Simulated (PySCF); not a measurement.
# C₃H₁₂OSSi₂: runs on many settings, part 3 of 4

PySCF 2.14.0. Atoms count from 0. Earlier steps stand in the parts before.

### Step 5. Spin-spin couplings: B97-2/def2-SVPD

What the job is given:

```
{"job": {"kind": "j", "xc": "B97-2", "basis": "def2-SVPD", "scf": {"damp": 0.2, "aux": "def2-qzvpp-jkfit"}}, "charge": 0, "multiplicity": 1}
C     -1.541021    -0.251480     1.437877
C     -1.268005    -0.035013    -0.046174
C     -1.493707     1.415795    -0.456902
O      0.073455    -0.370287    -0.317067
Si     0.654695    -1.598213    -1.189043
S      2.751099    -1.264460    -1.051027
Si     2.856788     0.453918     0.239618
H     -0.868321     0.367295     2.026536
H     -2.568054     0.013197     1.673030
H     -1.374554    -1.293432     1.699995
H     -1.925396    -0.688165    -0.635476
H     -1.266665     1.541395    -1.512663
H     -0.839491     2.066224     0.118598
H     -2.527229     1.699908    -0.280077
H      0.331349    -2.897537    -0.609595
H      0.244549    -1.526417    -2.586808
H      2.203014     1.589920    -0.395788
H      4.292907     0.652281     0.350493
H      2.254784     0.134319     1.527011
```

Method: B97-2/def2-SVPD indirect spin-spin coupling, non-relativistic, gas phase.

The log of the run:

```text
damping 0.20 in the first 6 cycles
final grid: 144896 points
cycle   1  E = -1173.4675884218  dE =  4.829e-01  |g| = 7.132e-01  |ddm| = 7.890e+00
cycle   2  E = -1173.4628737960  dE =  4.715e-03  |g| = 7.516e-01  |ddm| = 2.055e+00
cycle   3  E = -1173.4510124040  dE =  1.186e-02  |g| = 8.120e-01  |ddm| = 1.924e+00
cycle   4  E = -1173.3834280188  dE =  6.758e-02  |g| = 9.886e-01  |ddm| = 2.260e+00
cycle   5  E = -1173.3419859046  dE =  4.144e-02  |g| = 1.110e+00  |ddm| = 2.621e+00
cycle   6  E = -1172.4238989153  dE =  9.181e-01  |g| = 2.296e+00  |ddm| = 5.245e+00
cycle   7  E = -1171.0857146324  dE =  1.338e+00  |g| = 3.428e+00  |ddm| = 7.388e+00
cycle   8  E = -1173.5426242839  dE = -2.457e+00  |g| = 3.993e-01  |ddm| = 4.503e+00
cycle   9  E = -1173.5589254741  dE = -1.630e-02  |g| = 2.274e-01  |ddm| = 1.059e+00
cycle  10  E = -1173.5751840561  dE = -1.626e-02  |g| = 3.620e-02  |ddm| = 5.694e-01
cycle  11  E = -1173.5754429298  dE = -2.589e-04  |g| = 1.136e-02  |ddm| = 8.141e-02
cycle  12  E = -1173.5754749678  dE = -3.204e-05  |g| = 2.287e-03  |ddm| = 2.459e-02
cycle  13  E = -1173.5754762260  dE = -1.258e-06  |g| = 4.320e-04  |ddm| = 4.522e-03
cycle  14  E = -1173.5754762708  dE = -4.475e-08  |g| = 1.505e-04  |ddm| = 9.194e-04
cycle  15  E = -1173.5754762770  dE = -6.190e-09  |g| = 3.048e-05  |ddm| = 3.800e-04
cycle  16  E = -1173.5754762772  dE = -2.033e-10  |g| = 7.473e-06  |ddm| = 6.467e-05
converged SCF energy = -1173.5754762772

Indirect spin-spin couplings (Hz)
  i      j    bonds     total        FC       PSO       DSO        SD
  0 C    1 C    1     77.825    78.179    -0.605     0.250         -
  0 C    2 C    2      1.263     1.435    -0.182     0.009         -
  0 C    3 O    2     -8.201    -8.382     0.211    -0.031         -
  0 C    4 Si   3     -1.000    -0.970    -0.065     0.028     0.008
  0 C    7 H    1    150.847   149.227     0.834     0.786         -
  0 C    8 H    1    147.709   146.011     0.965     0.732         -
  0 C    9 H    1    148.979   147.315     0.900     0.764         -
  0 C   10 H    2     -2.681    -2.595    -0.017    -0.068         -
  0 C   11 H    3      9.734     9.875     0.290    -0.431         -
  0 C   12 H    3      3.768     3.749    -0.032     0.051         -
  0 C   13 H    3      1.016     1.001    -0.001     0.016         -
  0 C   18 H    6      0.159     0.041    -0.081     0.199         -
  1 C    2 C    1     78.565    78.928    -0.614     0.250         -
  1 C    3 O    1     10.898    12.057    -0.968    -0.190         -
  1 C    4 Si   2      2.555     2.387     0.152     0.024    -0.007
  1 C    5 S    3     -0.251    -0.156    -0.076    -0.019         -
  1 C    7 H    2     -8.330    -8.317    -0.047     0.034         -
  1 C    8 H    2     -2.144    -2.208     0.056     0.007         -
  1 C    9 H    2     -7.085    -7.039    -0.063     0.017         -
  1 C   10 H    1    162.590   161.352    -0.063     1.301         -
  1 C   11 H    2     -7.302    -7.263    -0.057     0.018         -
  1 C   12 H    2     -8.190    -8.173    -0.048     0.032         -
  1 C   13 H    2     -2.068    -2.128     0.054     0.006         -
  1 C   14 H    3      0.122     0.168     0.012    -0.058         -
  1 C   15 H    3      0.424     0.464     0.007    -0.047         -
  1 C   17 H    5     -0.233    -0.061     0.100    -0.271         -
  2 C    3 O    2     -9.788    -9.947     0.190    -0.032         -
  2 C    4 Si   3     -2.184    -2.144    -0.083     0.036     0.007
  2 C    7 H    3      3.570     3.554    -0.027     0.043         -
  2 C    8 H    3      1.122     1.103    -0.007     0.026         -
  2 C    9 H    3      9.819     9.958     0.290    -0.430         -
  2 C   10 H    2     -2.868    -2.781    -0.016    -0.071         -
  2 C   11 H    1    148.994   147.346     0.886     0.762         -
  2 C   12 H    1    150.740   149.119     0.836     0.786         -
  2 C   13 H    1    147.540   145.842     0.968     0.730         -
  2 C   16 H    6      0.212     0.083    -0.093     0.223         -
  3 O    4 Si   1    -14.470    -9.479    -5.248     0.081     0.176
  3 O    6 Si   3      7.713     7.426     0.177     0.041     0.070
  3 O    7 H    3     -2.301    -2.146    -0.027    -0.128         -
  3 O    8 H    3    -10.653   -10.780    -0.068     0.195         -
  3 O    9 H    3     -1.836    -1.715    -0.019    -0.102         -
  3 O   10 H    2     -1.591    -1.044    -0.515    -0.032         -
  3 O   11 H    3     -2.220    -2.084    -0.019    -0.117         -
  3 O   12 H    3     -2.162    -1.999    -0.038    -0.126         -
  3 O   13 H    3    -11.602   -11.719    -0.076     0.193         -
  3 O   14 H    2     -6.465    -6.667     0.072     0.129         -
  3 O   15 H    2     -6.223    -6.434     0.082     0.128         -
  3 O   16 H    4     -1.893    -1.740     0.094    -0.247         -
  3 O   17 H    4     -2.964    -3.075    -0.037     0.148         -
  3 O   18 H    4     -2.024    -1.871     0.091    -0.244         -
  4 Si   5 S    1     11.601     9.817     2.862    -0.024    -1.053
  4 Si   6 Si   2     -1.657    -1.557    -0.026    -0.004    -0.070
  4 Si   7 H    4      0.208     0.233    -0.150     0.157    -0.032
  4 Si   8 H    4     -0.266    -0.288    -0.184     0.214    -0.009
  4 Si  10 H    3     -3.464    -3.465     0.116    -0.118     0.002
  4 Si  12 H    4      0.198     0.240    -0.174     0.179    -0.046
  4 Si  13 H    4     -0.644    -0.657    -0.191     0.219    -0.014
  4 Si  14 H    1   -195.861  -196.271     1.085    -0.437    -0.237
  4 Si  15 H    1   -195.679  -196.085     1.082    -0.436    -0.239
  4 Si  16 H    3     -0.353    -0.417     0.017     0.022     0.025
  4 Si  17 H    3     -5.202    -5.384    -0.084     0.283    -0.017
  4 Si  18 H    3     -0.502    -0.560     0.025     0.008     0.026
  5 S    6 Si   1     11.165    10.411     2.009    -0.018    -1.238
  5 S   14 H    2      4.505     4.660    -0.111    -0.044         -
  5 S   15 H    2      4.710     4.863    -0.110    -0.044         -
  5 S   16 H    2      1.472     1.466     0.052    -0.045         -
  5 S   17 H    2      7.789     7.770     0.041    -0.022         -
  5 S   18 H    2      1.438     1.436     0.047    -0.045         -
  6 Si   7 H    6     -0.259    -0.211     0.057    -0.117     0.012
  6 Si  10 H    5     -0.189    -0.250    -0.144     0.186     0.019
  6 Si  12 H    6     -0.326    -0.283     0.068    -0.129     0.017
  6 Si  14 H    3      0.059    -0.113    -0.052     0.193     0.030
  6 Si  15 H    3     -0.168    -0.347    -0.058     0.209     0.027
  6 Si  16 H    1   -185.197  -185.461     0.759    -0.290    -0.205
  6 Si  17 H    1   -176.880  -177.209     0.801    -0.251    -0.221
  6 Si  18 H    1   -184.195  -184.450     0.748    -0.290    -0.202
  7 H    8 H    2    -11.713   -11.327     2.038    -2.424         -
  7 H    9 H    2    -11.274   -10.979     1.956    -2.252         -
  7 H   10 H    3      7.740     8.465     1.887    -2.612         -
  7 H   11 H    4     -0.416    -0.082     1.134    -1.467         -
  7 H   12 H    4      0.588     0.083    -1.028     1.533         -
  7 H   13 H    4     -0.230    -0.147     0.443    -0.527         -
  7 H   15 H    5     -0.326     0.203     0.728    -1.257         -
  7 H   16 H    7      0.267    -0.007    -0.314     0.587         -
  7 H   17 H    7     -0.327     0.091     0.032    -0.451         -
  7 H   18 H    7      0.987     0.169    -1.056     1.873         -
  8 H    9 H    2    -11.600   -11.218     2.086    -2.469         -
  8 H   10 H    3      1.426     1.348     0.256    -0.177         -
  8 H   12 H    4     -0.209    -0.148     0.383    -0.444         -
  8 H   13 H    4      1.126     0.749    -0.870     1.247         -
  8 H   14 H    5     -0.181    -0.085     0.512    -0.608         -
  8 H   15 H    5     -0.237     0.091     0.635    -0.963         -
  8 H   17 H    7     -0.388     0.028     0.451    -0.867         -
  9 H   10 H    3      3.173     3.031     0.151    -0.010         -
  9 H   11 H    4      2.020     2.441     1.345    -1.766         -
  9 H   12 H    4     -0.385    -0.048     1.143    -1.479         -
  9 H   14 H    5      0.729     0.167    -0.711     1.273         -
  9 H   15 H    5     -0.480     0.011     0.378    -0.869         -
  9 H   17 H    7     -0.452    -0.010     0.263    -0.705         -
  9 H   18 H    7      0.420    -0.017    -0.288     0.725         -
 10 H   11 H    3      2.993     2.871     0.182    -0.060         -
 10 H   12 H    3      7.787     8.513     1.885    -2.610         -
 10 H   13 H    3      1.604     1.512     0.226    -0.134         -
 10 H   14 H    4      0.307     0.109    -0.359     0.557         -
 10 H   15 H    4      0.542     0.174    -0.533     0.901         -
 10 H   17 H    6     -0.282     0.346     0.568    -1.195         -
 11 H   12 H    2    -11.324   -11.027     1.951    -2.248         -
 11 H   13 H    2    -11.617   -11.227     2.088    -2.478         -
 11 H   14 H    5     -0.541    -0.003     0.497    -1.036         -
 11 H   15 H    5      0.419     0.025    -0.473     0.868         -
 11 H   16 H    7      0.541    -0.007    -0.471     1.019         -
 11 H   17 H    7     -0.446    -0.009     0.223    -0.660         -
 12 H   13 H    2    -11.660   -11.271     2.041    -2.430         -
 12 H   14 H    5     -0.312     0.168     0.702    -1.183         -
 12 H   15 H    5     -0.221    -0.015     0.518    -0.724         -
 12 H   16 H    7      1.055     0.233    -1.039     1.860         -
 12 H   17 H    7     -0.304     0.122     0.020    -0.447         -
 12 H   18 H    7      0.356    -0.004    -0.439     0.799         -
 13 H   14 H    5     -0.186     0.151     0.653    -0.989         -
 13 H   15 H    5     -0.194    -0.079     0.501    -0.616         -
 13 H   17 H    7     -0.382     0.036     0.454    -0.873         -
 14 H   15 H    2     22.403    23.857     0.399    -1.853         -
 14 H   16 H    4     -0.647     0.233     0.477    -1.358         -
 14 H   17 H    4     -0.766     0.078     0.393    -1.236         -
 14 H   18 H    4      0.153     0.238     0.056    -0.140         -
 15 H   17 H    4     -0.694     0.172     0.406    -1.272         -
 15 H   18 H    4     -0.717     0.182     0.482    -1.381         -
 16 H   17 H    2      5.549     7.096     0.531    -2.078         -
 16 H   18 H    2      7.930     9.417     0.404    -1.891         -
 17 H   18 H    2      5.219     6.767     0.531    -2.079         -
```

Run time: 2 min. Hardware: 1 thread of Arm Neoverse V1, shared host; peak memory 1.1 GiB.

The basis is not made for couplings: without tight functions at the nuclei these values are rough.

In short: J(Si4,H14) -195.8 Hz, J(Si6,H16) -182.1 Hz, J(C1,H10) 162.6 Hz (means over like pairs).

[end of part 3 of 4]
